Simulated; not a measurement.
**Ta5O: what a guessed cell relaxes into**

The task: take a trial cell of Ta5O to zero force and stress.

Computed with an electronic-structure code (DFT PBE, scalar-relativistic, plane waves, PAW, unless a step's input says otherwise).

## (1) The system as given

Symmetry: F-43m, No. 216, cubic system. The conventional cell has a = 7.020 Å, b = 7.020 Å, c = 7.020 Å, α = 90.00°, β = 90.00°, γ = 90.00°. Around Ta (site symmetry -43m) lie 12 Ta at 2.91 Å and 4 O at 3.04 Å. Ta (site symmetry 3m) has 9 Ta at 2.48 to 2.91 Å and 3 O at 2.91 Å in its first shell of neighbours. O (site symmetry -43m) is surrounded by 16 Ta at 2.91 to 3.04 Å.

Structure file:

```
Ta O
1.0
     0.00000    3.51022    3.51022
     3.51022    0.00000    3.51022
     3.51022    3.51022    0.00000
Ta O
5 1
Cartesian
  5.2653 5.2653 5.2653
  4.3878 4.3878 2.6327
  4.3878 2.6327 4.3878
  2.6327 4.3878 4.3878
  2.6327 2.6327 2.6327
  0.0000 0.0000 0.0000
```

The cell is invented: species swapped into a database cell of CaAu5 (F-43m, No. 216), with O on the Ca sites and Ta on the Au sites. The dimensions are guesses.

## (2) Probe: one point on a coarse mesh

input.yaml reads:

```yaml
crystal:
  lattice:
    - [0.0, 3.51021577, 3.51021577]
    - [3.51021577, 0.0, 3.51021577]
    - [3.51021577, 3.51021577, 0.0]
  atoms:
    - { symbol: Ta, position: [0.75, 0.75, 0.75] }
    - { symbol: Ta, position: [0.375, 0.375, 0.875] }
    - { symbol: Ta, position: [0.375, 0.875, 0.375] }
    - { symbol: Ta, position: [0.875, 0.375, 0.375] }
    - { symbol: Ta, position: [0.375, 0.375, 0.375] }
    - { symbol: O, position: [0.0, 0.0, 0.0] }
basis:
  ecutwfc: 420
kpoints:
  mp_grid: { grid: [4, 4, 4] }
hamiltonian:
  xc: pbe
scf:
  occupations: { method: gaussian, width: 0.1 }
  lower_state_search: "off"
output:
  forces: true
  stress: true
  eigenvalues: true
```

Run with:

```sh
$ dft run input.yaml --threads 1 --pin off --max-ram 2560MiB --backend cpu --events-out ev --progress --plain --runs-dir out
```

The log of the run, cut to the lines that bear on the results:

```text
[...]
SCF converged after 7 iterations
Free energy (F): -50216.627091 eV
[...]
E sigma→0 (E₀):  -50216.597497 eV
Entropy (-TS):   -0.059187 eV (-9.865 meV/atom)
Fermi energy:    20.628098 eV
[...]
--- Forces (eV/Å), atoms counted from 1 ---
  atom   1  Ta     0.00000000     0.00000000    -0.00000000
  atom   2  Ta    -0.39751059    -0.39751059     0.39751059
  atom   3  Ta    -0.39751059     0.39751059    -0.39751059
  atom   4  Ta     0.39751059    -0.39751059    -0.39751059
  atom   5  Ta     0.39751059     0.39751059     0.39751059
  atom   6  O     -0.00000000     0.00000000    -0.00000000
[...]
--- Stress (GPa, compression-positive) ---
       62.072878       0.000000       0.000000
       -0.000000      62.072878      -0.000000
        0.000000      -0.000000      62.072878
  P = ⅓ Tr σ = 62.0729 GPa (620.729 kbar)
--- Band table (eV; the first three rows and the last of 8) ---
[...]
```

It took 7.2 s on 1 thread of AMD EPYC (Zen 3), shared host; peak memory 0.33 GiB.

The probe gives pressure 62.1 GPa, largest force 0.69 eV/Å, gap on this mesh none (metal). A guess like this is first relaxed loosely on the coarse mesh.

## (3) Spin check on a coarse mesh

input.yaml reads:

```yaml
crystal:
  lattice:
    - [0.0, 3.51021577, 3.51021577]
    - [3.51021577, 0.0, 3.51021577]
    - [3.51021577, 3.51021577, 0.0]
  atoms:
    - { symbol: Ta, position: [0.75, 0.75, 0.75], spin: 1.0 }
    - { symbol: Ta, position: [0.375, 0.375, 0.875], spin: 1.0 }
    - { symbol: Ta, position: [0.375, 0.875, 0.375], spin: 1.0 }
    - { symbol: Ta, position: [0.875, 0.375, 0.375], spin: 1.0 }
    - { symbol: Ta, position: [0.375, 0.375, 0.375], spin: 1.0 }
    - { symbol: O, position: [0.0, 0.0, 0.0] }
basis:
  ecutwfc: 420
kpoints:
  mp_grid: { grid: [4, 4, 4] }
hamiltonian:
  xc: pbe
scf:
  occupations: { method: gaussian, width: 0.1 }
  lower_state_search: "off"
output:
  forces: true
  stress: true
  eigenvalues: true
  populations: true
magnetization:
  spin_polarized: true
```

Run with:

```sh
$ dft run input.yaml --threads 1 --pin off --max-ram 2560MiB --backend cpu --events-out ev --progress --plain --runs-dir out
```

The log of the run, cut to the lines that bear on the results:

```text
[...]
SCF converged after 22 iterations
Magnetization: 0.0674 μB (35.5337 up, 35.4663 down)
Absolute magnetization: 0.0703 μB (∫|ρ↑−ρ↓|, with the PAW one-centre terms)
Spin contamination: 0.0000 ħ² per cell (⟨S²⟩ above its minimum at these occupations)
[...]
        0.000000      -0.000000      62.072899
  P = ⅓ Tr σ = 62.0729 GPa (620.729 kbar)
--- Band table (eV; the first three rows and the last of 16) ---
[...]
--- Löwdin populations: 6 sites ---
  site symbol       q [e]    m [muB]
     0     Ta     12.5657     0.0157
     1     Ta     12.8816     0.0129
     2     Ta     12.8816     0.0129
     3     Ta     12.8816     0.0129
     4     Ta     12.8816     0.0129
     5      O      6.6163    -0.0015
  spilling = 0.004106 (of n_electrons = 71.000000)
```

It took 45 s on 1 thread of AMD EPYC (Zen 3), shared host; peak memory 0.37 GiB.

By site:

```csv
atom,Löwdin electrons
Ta1,12.57
Ta2,12.88
Ta3,12.88
Ta4,12.88
Ta5,12.88
O6,6.62
```

The Löwdin counts miss 0.29 of the 71 electrons, which the atomic orbitals do not span, so they are no charges.

The same cell is solved with trial moments on Ta. The largest site moment that stays is 0.01 μB and the cell's total 0.07 μB. The workflow keeps spin only above 0.25 μB on a site, so the next run goes without spin.

[end of part 1 of 3]
